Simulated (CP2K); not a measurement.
# PM6 run of CHBFNS (SMILES FB1N=CS1)

Aim: the energy difference between two shapes of CHBFNS at PM6, from 2 runs. The job is set up through an ASE script.

The results are computed with CP2K 2026.2.

2 further runs of the same task are left out: 2 set aside as unsound or not needed.

### 1 The structure to begin with

CHBFNS: 6 atoms, total charge 0, spin state singlet. SMILES: `FB1N=CS1`. The coordinates come from a GFN2-xTB relaxation.

Bond lengths: F1–B2 1.292 Å, B2–N3 1.464 Å, N3–C4 1.282 Å, B2–S5 1.902 Å, C4–S5 1.766 Å, C4–H6 1.078 Å. Angles: F1–B2–N3 132.5°, F1–B2–S5 130.2°, N3–B2–S5 94.5°, B2–N3–C4 90.9°, N3–C4–S5 108.4°, B2–S5–C4 64.5°, N3–C4–H6 126.5°, S5–C4–H6 125.0°.

### 2 Energy and gradient at PM6

molecule.xyz reads:

```xyz
6

F      0.020540    -2.007280    -1.004750
B     -0.134010    -0.789630    -0.600910
N     -0.863300    -0.206620     0.526210
C     -0.041260     0.775300     0.577190
S      0.957330     0.742580    -0.879310
H      0.060700     1.485640     1.381560
```

run.py reads:

```python
import numpy as np
from ase.io import read
from ase.calculators.cp2k import CP2K

atoms = read("molecule.xyz")
atoms.set_cell([11.8, 13.5, 12.4])
atoms.center()
cp2k_input = """
&FORCE_EVAL
  METHOD QUICKSTEP
  &DFT
    &QS
      METHOD PM6
      EPS_DEFAULT 1.0E-10
      &SE
        &COULOMB
          CUTOFF [angstrom] 50
          RC_RANGE [angstrom] 0
        &END COULOMB
        &EXCHANGE
          CUTOFF [angstrom] 50
          RC_RANGE [angstrom] 0
        &END EXCHANGE
      &END SE
    &END QS
    &POISSON
      PERIODIC NONE
      POISSON_SOLVER ANALYTIC
    &END POISSON
    &SCF
      SCF_GUESS ATOMIC
      EPS_SCF 1.0E-06
      MAX_SCF 150
      ADDED_MOS 4
      &DIAGONALIZATION
        ALGORITHM STANDARD
      &END DIAGONALIZATION
      &MIXING
        METHOD DIRECT_P_MIXING
        ALPHA 0.4
      &END MIXING
    &END SCF
    &PRINT
      &MOMENTS
        PERIODIC F
        REFERENCE COM
        MAX_MOMENT 1
      &END MOMENTS
      &MO ON
        ENERGIES T
        OCCUPATION_NUMBERS T
        NDIGITS 6
        &EACH
          QS_SCF 0
        &END EACH
        ADD_LAST NUMERIC
      &END MO
      &HIRSHFELD OFF
      &END HIRSHFELD
    &END PRINT
  &END DFT
  &SUBSYS
  &END SUBSYS
&END FORCE_EVAL
"""
cp2k = CP2K(command="cp2k.psmp -s", label="job", inp=cp2k_input, basis_set=None, basis_set_file=None, potential_file=None, pseudo_potential=None, xc=None, cutoff=None, max_scf=None, charge=None, uks=False,
            force_eval_method=None, print_level="LOW", poisson_solver=None, stress_tensor=False)
atoms.calc = cp2k
e = atoms.get_potential_energy()
f = atoms.get_forces()
print(f"energy = {e:.6f} eV")
print("forces (eV/angstrom):")
for s, v in zip(atoms.get_chemical_symbols(), f):
    print(f"{s:2s} {v[0]:10.5f} {v[1]:10.5f} {v[2]:10.5f}")
```

On the command line:

```console
OMP_NUM_THREADS=1 python run.py
```

Log:

```text
energy = -1017.334425 eV
forces (eV/angstrom):
F     0.06586   -0.38681   -0.44798
B     0.38739   -0.78603   -0.99927
N    -1.17331   -0.58979    0.66744
C     0.00941    1.46620    1.60235
S     0.66993   -0.21689   -0.97725
H     0.04071    0.51333    0.15470
```

job.out:

```text
CP2K| version string:                                       CP2K version 2026.2
 CP2K| Input file name                                                   job.inp

 GLOBAL| Basis set file name                                           BASIS_SET
 GLOBAL| Potential file name                                           POTENTIAL
 GLOBAL| Coordinate file name                                      __STD_INPUT__
 GLOBAL| Method name                                                        CP2K
 GLOBAL| Project name                                                        job
 GLOBAL| Run type                                                   ENERGY_FORCE
 GLOBAL| FFT library                                                       FFTW3
 GLOBAL| Diagonalization library                                       ScaLAPACK
 GLOBAL| Global print level                                                  LOW
 GLOBAL| Total number of message passing processes                             1
 GLOBAL| Number of threads for this process                                    1
 GLOBAL| CPU model name                                 Intel(R) Xeon(R) 6975P-C

 GENERATE|  Preliminary Number of Bonds generated:                             0
 GENERATE|  Achieved consistency in connectivity generation.

[... 3 lines left out ...]
 *** WARNING in qs_kind_types.F:2264 :: Information provided in the input ***
[... 5 lines left out ...]
 *** WARNING in qs_kind_types.F:2264 :: Information provided in the input ***
[... 5 lines left out ...]
 *** WARNING in qs_kind_types.F:2264 :: Information provided in the input ***
[... 80 lines left out ...]
  *** SCF run converged in    22 steps ***
[... 9 lines left out ...]
  Heat of formation [kcal/mol]:                               -54.05695269941371
[... 14 lines left out ...]
 SE_DIPOLE| Moment [a.u.]          -0.23625360      -0.32266396      -0.10714188
[... 1 line left out ...]
 SE_DIPOLE| Derivative [a.u.]       0.00000000       0.00000000       0.00000000
[... 27 lines left out ...]
 -------------------------------------------------------------------------------
```

It took 1.3 s on 1 thread of Intel Xeon 6975P-C (Granite Rapids), shared host; peak memory 0.19 GiB.

### 3 The distorted shape, same level

molecule.xyz: that of step 2 with these lines changed.

```diff
@@ -3,3 +3,3 @@
 F      0.020540    -2.007280    -1.004750
-B     -0.134010    -0.789630    -0.600910
+B      0.595267    -1.372629    -1.728009
 N     -0.863300    -0.206620     0.526210
```

job.py reads:

```python
import numpy as np
from ase.io import read
from ase.calculators.cp2k import CP2K

atoms = read("molecule.xyz")
atoms.set_cell([11.8, 13.5, 13.1])
atoms.center()
cp2k_input = """
&FORCE_EVAL
    METHOD QS
    &DFT
        CHARGE 0
        MULTIPLICITY 1
        &QS
            METHOD PM6
            EPS_DEFAULT 1.0E-10
            &SE
                &COULOMB
                    CUTOFF [angstrom] 50
                    RC_RANGE [angstrom] 0
                &END COULOMB
                &EXCHANGE
                    CUTOFF [angstrom] 50
                    RC_RANGE [angstrom] 0
                &END EXCHANGE
            &END SE
        &END QS
        ! no periodic images
        &POISSON
            PERIODIC NONE
            POISSON_SOLVER ANALYTIC
        &END POISSON
        &SCF
            SCF_GUESS ATOMIC
            EPS_SCF 1.0E-06
            MAX_SCF 150
            ADDED_MOS 4
            &DIAGONALIZATION
                ALGORITHM STANDARD
            &END DIAGONALIZATION
            &MIXING
                METHOD DIRECT_P_MIXING
                ALPHA 0.4
            &END MIXING
        &END SCF
        &PRINT
            &MOMENTS
                PERIODIC F
                REFERENCE COM
                MAX_MOMENT 1
            &END MOMENTS
            &MO ON
                ENERGIES T
                OCCUPATION_NUMBERS T
                NDIGITS 6
                &EACH
                    QS_SCF 0
                &END EACH
                ADD_LAST NUMERIC
            &END MO
            &HIRSHFELD OFF
            &END HIRSHFELD
        &END PRINT
    &END DFT
    &SUBSYS
    &END SUBSYS
&END FORCE_EVAL
"""
calculator = CP2K(command="cp2k.psmp -s", label="gas", inp=cp2k_input, basis_set=None, basis_set_file=None, potential_file=None, pseudo_potential=None, xc=None, cutoff=None, max_scf=None, charge=None, uks=False,
            force_eval_method=None, print_level="LOW", poisson_solver=None, stress_tensor=False)
atoms.calc = calculator
print("E / eV:", round(atoms.get_potential_energy(), 6))
forces = atoms.get_forces()
print(np.array2string(forces, precision=5, suppress_small=True))
print("largest force / (eV/A): %.4f" % np.linalg.norm(forces, axis=1).max())
```

On the command line:

```console
OMP_NUM_THREADS=1 python job.py
```

Log:

```text
E / eV: -1011.068041
[[-4.98285 -6.32914  6.10459]
 [ 5.16899  7.17823 -5.67901]
 [ 2.97105  2.66175 -1.305  ]
 [-2.60866 -2.17489  1.16965]
 [-0.93978 -1.89578 -0.34187]
 [ 0.39125  0.55983  0.05164]]
largest force / (eV/A): 10.5117
```

gas.out:

```text
CP2K| version string:                                       CP2K version 2026.2
 CP2K| Input file name                                                   gas.inp

 GLOBAL| Basis set file name                                           BASIS_SET
 GLOBAL| Potential file name                                           POTENTIAL
 GLOBAL| Coordinate file name                                      __STD_INPUT__
 GLOBAL| Method name                                                        CP2K
 GLOBAL| Project name                                                        gas
 GLOBAL| Run type                                                   ENERGY_FORCE
 GLOBAL| FFT library                                                       FFTW3
 GLOBAL| Diagonalization library                                       ScaLAPACK
 GLOBAL| Global print level                                                  LOW
 GLOBAL| Total number of message passing processes                             1
 GLOBAL| Number of threads for this process                                    1
 GLOBAL| CPU model name                                 Intel(R) Xeon(R) 6975P-C

 GENERATE|  Preliminary Number of Bonds generated:                             0
 GENERATE|  Achieved consistency in connectivity generation.

[... 3 lines left out ...]
 *** WARNING in qs_kind_types.F:2264 :: Information provided in the input ***
[... 5 lines left out ...]
 *** WARNING in qs_kind_types.F:2264 :: Information provided in the input ***
[... 5 lines left out ...]
 *** WARNING in qs_kind_types.F:2264 :: Information provided in the input ***
[... 95 lines left out ...]
  *** SCF run converged in    37 steps ***
[... 9 lines left out ...]
  Heat of formation [kcal/mol]:                                90.44930926851893
[... 14 lines left out ...]
 SE_DIPOLE| Moment [a.u.]          -0.46365187      -0.31730734      -0.07861597
[... 1 line left out ...]
 SE_DIPOLE| Derivative [a.u.]       0.00000000       0.00000000       0.00000000
[... 27 lines left out ...]
 -------------------------------------------------------------------------------
```

Wall time 1.4 s (1 thread of Intel Xeon 6975P-C (Granite Rapids), shared host); peak memory 0.18 GiB.

### 4 What came out

At PM6:

| quantity | value |
| --- | --- |
| first shape: total energy | -37.38635 Eh |
| first shape: dipole moment | 1.05 D |
| first shape: HOMO energy | -9.71 eV |
| first shape: LUMO energy | -1.06 eV |
| first shape: HOMO–LUMO gap | 8.66 eV |
| first shape: heat of formation | -54.1 kcal/mol |
| distorted shape: total energy | -37.15607 Eh |
| distorted shape: dipole moment | 1.44 D |
| distorted shape: HOMO energy | -8.21 eV |
| distorted shape: LUMO energy | -3.38 eV |
| distorted shape: HOMO–LUMO gap | 4.83 eV |
| distorted shape: heat of formation | 90.4 kcal/mol |
| energy change with the atoms displaced | 6.266 eV |

In words: With the atoms displaced the energy rises by 6.27 eV (145 kcal/mol). The first shape isn't relaxed at this level, so the change isn't measured from a minimum.
